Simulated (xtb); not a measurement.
# One shape, several levels: doublet C2H6InN+

Wanted: a comparison of 3 runs (GFN2-xTB, GFN0-xTB, GFN1-xTB) of doublet C2H6InN+. 

The calculation is run with xtb 6.7.1.

7 further runs of the same task are left out: 7 set aside as unsound or not needed.

### 1 The molecule

C2H6InN+ has 10 atoms, charge +1, and is taken as a doublet. SMILES of the parent species: `C=[CH][InH][NH2]`. The shape comes from GFN2-xTB, which is rough for such elements, and wasn't checked as a minimum. That shape belongs to the parent species and isn't relaxed for this state.

Bond lengths: C1–C2 1.321 Å, C2–In3 2.201 Å, In3–N4 2.040 Å, C1–H5 1.083 Å, C1–H6 1.085 Å, C2–H7 1.087 Å, In3–H8 1.736 Å, N4–H9 1.015 Å, N4–H10 1.015 Å. Some angles: C1–C2–In3 120.8°, C2–In3–N4 122.0°, C1–C2–H7 120.7°, In3–C2–H7 118.5°, C2–C1–H5 121.5°, C2–C1–H6 122.7°, C2–In3–H8 120.3°, N4–In3–H8 117.1°, In3–N4–H9 116.8°, In3–N4–H10 117.2°.

### 2 Energy and forces at GFN2-xTB (run 1)

struc.xyz

```xyz
10

C      0.52466000     1.70874000     1.43923000
C      0.49164000     1.13384000     0.25064000
In    -0.34555000    -0.88594000    -0.00295000
N     -0.72181000    -1.67510000    -1.84582000
H      0.15950000     1.20135000     2.32366000
H      0.91304000     2.70933000     1.59569000
H      0.85853000     1.65668000    -0.62920000
H     -0.94157000    -1.76615000     1.36966000
H     -0.09615000    -1.40184000    -2.59684000
H     -0.84230000    -2.68092000    -1.90405000
```

On the command line:

```
$ xtb struc.xyz -c 1 -u 1 --grad > run.log 2> xtb.err
```

The log of the run:

```text
* xtb version 6.7.1
[...]
          :  # basis functions                  28          :
[...]
          :  # electrons                        21          :
[...]
          :  Hamiltonian                  GFN2-xTB          :
[...]
          :  net charge                          1          :
          :  unpaired electrons                  1          :
[...]
   *** convergence criteria satisfied after 21 iterations ***
[...]
         ::                     SUMMARY                     ::
         :::::::::::::::::::::::::::::::::::::::::::::::::::::
         :: total energy             -10.899730455233 Eh    ::
         :: gradient norm              0.052913674132 Eh/a0 ::
         :: HOMO-LUMO gap              3.871818983326 eV    ::
         ::.................................................::
         :: SCC energy               -11.052138539281 Eh    ::
         :: -> isotropic ES            0.104554851717 Eh    ::
         :: -> anisotropic ES         -0.016354900269 Eh    ::
         :: -> anisotropic XC          0.010171403885 Eh    ::
         :: -> dispersion             -0.003767877689 Eh    ::
         :: repulsion energy           0.152408084048 Eh    ::
         :: add. restraining           0.000000000000 Eh    ::
         :: total charge               1.000000000000 e     ::
         :::::::::::::::::::::::::::::::::::::::::::::::::::::
[...]
        11        1.1322           -0.5852775             -15.9262 (HOMO)
        12                         -0.4429908             -12.0544 (LUMO)
[...]
     #   Z          covCN         q      C6AA      α(0)
     1   6 C        2.888    -0.048    29.182     8.857
     2   6 C        2.757    -0.032    28.779     8.785
     3  49 In       2.615     0.347   268.745    31.041
     4   7 N        2.521    -0.313    28.098     7.872
     5   1 H        0.925     0.158     1.339     1.810
     6   1 H        0.925     0.176     1.226     1.732
     7   1 H        0.925     0.164     1.299     1.782
     8   1 H        0.898     0.080     1.986     2.205
     9   1 H        0.864     0.231     0.962     1.536
    10   1 H        0.864     0.237     0.934     1.514
[...]
     #   Z sym  total        # sym  WBO       # sym  WBO       # sym  WBO
 ---------------------------------------------------------------------------
     1   6 C    3.960 --     2 C    2.057     5 H    0.889     6 H    0.862
                             3 In   0.122
     2   6 C    3.803 --     1 C    2.057     7 H    0.880     3 In   0.595
                             4 N    0.123
     3  49 In   2.440 --     4 N    0.943     2 C    0.595     8 H    0.594
                             1 C    0.122
     4   7 N    3.101 --     3 In   0.943     9 H    0.900    10 H    0.898
                             8 H    0.199     2 C    0.123
     5   1 H    0.964 --     1 C    0.889
     6   1 H    0.927 --     1 C    0.862
     7   1 H    0.960 --     2 C    0.880
     8   1 H    0.915 --     3 In   0.594     4 N    0.199
     9   1 H    0.946 --     4 N    0.900
[...]
molecular dipole:
                 x           y           z       tot (Debye)
 q only:        0.181      -0.115       0.197
   full:        0.344      -0.280       0.126       1.174
molecular quadrupole (traceless):
[...]
          | TOTAL ENERGY              -10.899730455233 Eh   |
          | GRADIENT NORM               0.052913674132 Eh/α |
          | HOMO-LUMO GAP               3.871818983326 eV   |
           -------------------------------------------------
[...]
```

Standard error:

```text
normal termination of xtb
```

Run time: 0.03 s. Hardware: 1 thread of Intel Xeon 6975P-C (Granite Rapids), shared host.

### 3 Energy and forces at GFN0-xTB (run 2)

.CHRG

```
1
```

.UHF

```
1
```

geom.xyz

```xyz
10
start
C      0.52466000     1.70874000     1.43923000
C      0.49164000     1.13384000     0.25064000
In    -0.34555000    -0.88594000    -0.00295000
N     -0.72181000    -1.67510000    -1.84582000
H      0.15950000     1.20135000     2.32366000
H      0.91304000     2.70933000     1.59569000
H      0.85853000     1.65668000    -0.62920000
H     -0.94157000    -1.76615000     1.36966000
H     -0.09615000    -1.40184000    -2.59684000
H     -0.84230000    -2.68092000    -1.90405000
```

On the command line:

```
$ xtb geom.xyz --gfn 0 --grad --json --parallel 1 | tee run.log
```

The log of the run (excerpt; [...] marks lines left out):

```text
* xtb version 6.7.1
[...]
          :  # basis functions                  34          :
[...]
          :  # electrons                        21          :
[...]
 Zeroth order Hamiltonian       ...        0 min,  0.000 sec ( 12.193%)
[...]
         ::                     SUMMARY                     ::
         :::::::::::::::::::::::::::::::::::::::::::::::::::::
         :: total energy              -9.945386177811 Eh    ::
         :: gradient norm              0.065350086495 Eh/a0 ::
         :: HOMO-LUMO gap              3.615409428399 eV    ::
         ::.................................................::
         :: H0 energy                -11.359783910257 Eh    ::
         :: repulsion energy           0.161013324858 Eh    ::
         :: electrostat energy         1.255019979004 Eh    ::
         :: -> Gsolv                   0.000000000000 Eh    ::
         ::    -> Gsasa                0.000000000000 Eh    ::
         ::    -> Gshift               0.000000000000 Eh    ::
         :: dispersion energy         -0.001635571417 Eh    ::
         :: short-range corr.         -0.000000000000 Eh    ::
         :: add. restraining           0.000000000000 Eh    ::
         :: total charge               1.000000000000 e     ::
         :::::::::::::::::::::::::::::::::::::::::::::::::::::
[...]
        11        1.0000           -0.4270820             -11.6215 (HOMO)
        12                         -0.2942181              -8.0061 (LUMO)
[...]
          | TOTAL ENERGY               -9.945386177811 Eh   |
          | GRADIENT NORM               0.065350086495 Eh/α |
          | HOMO-LUMO GAP               3.615409428399 eV   |
           -------------------------------------------------
[...]
```

Standard error:

```text
normal termination of xtb
```

It took 0.025 s on 1 thread of Intel Xeon 6975P-C (Granite Rapids), shared host.

### 4 Energy and gradient at GFN1-xTB (run 3)

coord

```
$coord
      0.991463708546      3.229050618193      2.719750530345  c
      0.929064951911      2.142647069146      0.473640955876  c
     -0.652994862364     -1.674183962851     -0.005574692068  in
     -1.364023214016     -3.165480231361     -3.488094275357  n
      0.301411316878      2.270222479819      4.391081006748  h
      1.725395540828      5.119891681232      3.015417079804  h
      1.622386569775      3.130671476145     -1.189015677615  h
     -1.779309427164     -3.337539795008      2.588282283855  h
     -0.181697166883     -2.649093670545     -4.907316389473  h
     -1.591716314772     -5.066204562032     -3.598133027594  h
$end
```

On the command line:

```
$ xtb coord --grad --chrg 1 -u 1 --gfn 1 | tee coord.out
```

The log of the run:

```text
* xtb version 6.7.1
[...]
          :  # basis functions                  34          :
[...]
          :  # electrons                        21          :
[...]
          :  Hamiltonian                  GFN1-xTB          :
[...]
          :  net charge                          1          :
          :  unpaired electrons                  1          :
[...]
   *** convergence criteria satisfied after 17 iterations ***
[...]
         ::                     SUMMARY                     ::
         :::::::::::::::::::::::::::::::::::::::::::::::::::::
         :: total energy             -11.623212806497 Eh    ::
         :: gradient norm              0.052376692217 Eh/a0 ::
         :: HOMO-LUMO gap              4.399414264003 eV    ::
         ::.................................................::
         :: SCC energy               -11.774247520367 Eh    ::
         :: -> electrostatic           0.090550172895 Eh    ::
         :: repulsion energy           0.153691221773 Eh    ::
         :: dispersion energy         -0.002656507903 Eh    ::
         :: halogen bond corr.         0.000000000000 Eh    ::
         :: add. restraining           0.000000000000 Eh    ::
         :: total charge               1.000000000000 e     ::
         :::::::::::::::::::::::::::::::::::::::::::::::::::::
[...]
        11        1.0263           -0.5856909             -15.9375 (HOMO)
        12                         -0.4240154             -11.5380 (LUMO)
[...]
     #   Z sym  total        # sym  WBO       # sym  WBO       # sym  WBO
 ---------------------------------------------------------------------------
     1   6 c    3.984 --     2 c    2.037     5 h    0.947     6 h    0.915
     2   6 c    3.885 --     1 c    2.037     7 h    0.938     3 in   0.562
                             4 n    0.200     8 h    0.116
     3  49 in   2.052 --     4 n    0.714     8 h    0.676     2 c    0.562
     4   7 n    3.027 --     9 h    0.932    10 h    0.926     3 in   0.714
                             2 c    0.200     8 h    0.185
     5   1 h    0.997 --     1 c    0.947
     6   1 h    0.955 --     1 c    0.915
     7   1 h    0.998 --     2 c    0.938
     8   1 h    0.992 --     3 in   0.676     4 n    0.185     2 c    0.116
     9   1 h    0.946 --     4 n    0.932
    10   1 h    0.943 --     4 n    0.926
 ---------------------------------------------------------------------------
[...]
          | TOTAL ENERGY              -11.623212806497 Eh   |
          | GRADIENT NORM               0.052376692217 Eh/α |
          | HOMO-LUMO GAP               4.399414264003 eV   |
           -------------------------------------------------
[...]
```

Standard error:

```text
normal termination of xtb
```

Wall time 0.03 s (1 thread of Intel Xeon 6975P-C (Granite Rapids), shared host).

### 5 All runs side by side

| run | level | energy (Eh) | HOMO energy (eV) | LUMO energy (eV) | dispersion energy (kJ/mol) | wall time |
| --- | --- | --- | --- | --- | --- | --- |
| 1 | GFN2-xTB | -10.899730 | -15.93 | -12.05 | -9.89 | 0.03 s |
| 2 | GFN0-xTB | -9.945386 | -11.62 | -8.01 | -4.29 | 0.025 s |
| 3 | GFN1-xTB | -11.623213 | -15.94 | -11.54 | -6.97 | 0.03 s |

### 6 Summary of results

```
                          quantity         value
               run 3: total energy  -11.62321 Eh
run 3: HOMO energy (partly filled)     -15.94 eV
                run 3: LUMO energy     -11.54 eV
          run 3: dispersion energy  -6.97 kJ/mol
   run 3: largest force on an atom    1.925 eV/Å
```

In words: Force-field and semi-empirical energies have zeros of their own, so their totals don't compare. All runs together took 0.085 s, the longest 0.03 s.
